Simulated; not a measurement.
# TaCl4F: the cost of one run

Program: an electronic-structure code. Level of theory: DFT PBE, scalar-relativistic, plane waves, PAW. These are calculated values, not measurements.

2 further runs of the same task are left out: 1 that didn't finish, 1 set aside as unsound or not needed. Runs told in other sessions of the task aren't counted.

## Step 1: The system as given

It takes space group Cmmm (No. 65, orthorhombic). Conventional cell: a = 8.666 Å, b = 8.861 Å, c = 3.857 Å, α = 90.00°, β = 90.00°, γ = 90.00°. Ta (site symmetry mmm) has 6 Cl at 2.64 to 2.67 Å in its first shell of neighbours. Around Cl (site symmetry m2m) lie 1 F at 2.58 Å and 2 Ta at 2.67 Å. Around Cl (site symmetry 2mm) lie 2 F at 2.57 Å and 1 Ta at 2.64 Å. Around F (site symmetry mmm) lie 6 Cl at 2.57 to 2.58 Å.

As a file:

```cif
data_structure
_symmetry_space_group_name_H-M 'Cmmm'
_symmetry_Int_Tables_number 65
_cell_length_a 8.6660
_cell_length_b 8.8608
_cell_length_c 3.8570
_cell_angle_alpha 90.000
_cell_angle_beta 90.000
_cell_angle_gamma 90.000
_cell_volume 296.17
loop_
_atom_site_label
_atom_site_type_symbol
_atom_site_symmetry_multiplicity
_atom_site_Wyckoff_symbol
_atom_site_fract_x
_atom_site_fract_y
_atom_site_fract_z
_atom_site_occupancy
Ta1 Ta 2 a 0.00000 0.00000 0.00000 1
Cl1 Cl 4 j 0.50000 0.29122 0.50000 1
Cl2 Cl 4 g 0.30426 0.00000 0.00000 1
F1 F 2 c 0.50000 0.00000 0.50000 1
```

Recipe of the guess: species swapped into a database cell of TiNbO4 (Cmmm, No. 65), with F on the Ti sites, Ta on the Nb sites and Cl on the O sites. Its size is a rough estimate.

## Step 2: Probe: one point on a coarse mesh

input.yaml

```yaml
crystal:
  lattice:
    - [4.33300306, -4.43042284, 0.0]
    - [4.33300306, 4.43042284, 0.0]
    - [0.0, 0.0, 3.8570107]
  atoms:
    - { symbol: Ta, position: [0.0, 0.0, 0.0] }
    - { symbol: Cl, position: [0.20878299, 0.79121701, 0.5] }
    - { symbol: Cl, position: [0.79121701, 0.20878299, 0.5] }
    - { symbol: Cl, position: [0.30425701, 0.30425701, 0.0] }
    - { symbol: Cl, position: [0.69574299, 0.69574299, 0.0] }
    - { symbol: F, position: [0.5, 0.5, 0.5] }
basis:
  ecutwfc: 420
kpoints:
  mp_grid: { grid: [4, 4, 4] }
hamiltonian:
  xc: pbe
scf:
  occupations: { method: gaussian, width: 0.1 }
  lower_state_search: "off"
output:
  forces: true
  stress: true
  eigenvalues: true
```

Launch:

```bash
dft run input.yaml --threads 1 --pin off --max-ram 2560MiB --backend cpu --events-out ev --progress --plain --runs-dir out
```

What time and memory should one allow on 1 thread of Arm Neoverse V1, shared host?

About 7.2 s, with a peak of 0.4 GiB.
